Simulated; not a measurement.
# AlNO: the cost of one run

Method: DFT PBE+D3(BJ), scalar-relativistic, plane waves, PAW.

2 further runs of the same task are left out: 2 set aside as unsound or not needed. Runs told in other sessions of the task aren't counted.

## (1) Starting point

It takes space group P-6m2 (No. 187, hexagonal). The conventional cell has a = 3.121 Å, b = 3.121 Å, c = 28.000 Å, α = 90.00°, β = 90.00°, γ = 120.00°. Around Al (site symmetry -6m2) lie 3 N at 1.80 Å. Around N (site symmetry -6m2) lie 3 Al at 1.80 Å.

As a file:

```
CELL_PARAMETERS angstrom
3.12109 0.00000 0.00000
-1.56054 2.70294 0.00000
0.00000 0.00000 28.00000
ATOMIC_POSITIONS crystal
Al 0.33333 0.66667 0.50000
N 0.66667 0.33333 0.50000
```

This sheet was relaxed beforehand with the same method; its gap on the mesh is 2.92 eV.

## (3) Plan of the scan

Atoms count from 1 in the order of the input.

O is moved along a line over the surface and along the normal, above a rigid substrate.

- position of O3 along the first surface vector, from above Al1: 6 values from 0.00 to 2.60 Å, periodic
- height of O3 above the plane of Al1: 8 values from 0.59 to 3.63 Å

Nothing else is relaxed. Points are written as (first, second).

(The set-up runs are not shown.)

## (4) Grid point (0.00 Å, 1.31 Å)

input.yaml

```yaml
crystal:
  lattice:
    - [3.121085046, 0.0, 0.0]
    - [-1.560542523, 2.7029389372, 0.0]
    - [0.0, 0.0, 17.0]
  atoms:
    - { symbol: Al, position: [0.3333333333, 0.6666666667, 0.2352941176] }
    - { symbol: "N", position: [0.6666666667, 0.3333333333, 0.2352941176] }
    - { symbol: O, position: [0.3333333333, 0.6666666667, 0.3123529412], spin: 2.0 }
basis:
  ecutwfc: 420
kpoints:
  mp_grid: { grid: [9, 9, 1] }
hamiltonian:
  xc: pbe
  pseudopotentials: { kind: paw, paw: { folder: soft_1 } }
  dispersion: d3bj
scf:
  occupations: { method: gaussian, width: 0.05 }
output:
  forces: true
  eigenvalues: true
  populations: true
magnetization:
  spin_polarized: true
efield:
  axis: 3
  dipole_correction: true
  ramp_width: 0.04
```

Launch:

```console
> dft run input.yaml --threads 1 --pin off --max-ram 3072MiB --backend cpu --events-out ev --progress --plain --runs-dir out
```

Q: Estimate wall time and peak memory on 1 thread of Arm Neoverse V1, shared host.

About 16 s, with a peak of 0.36 GiB.
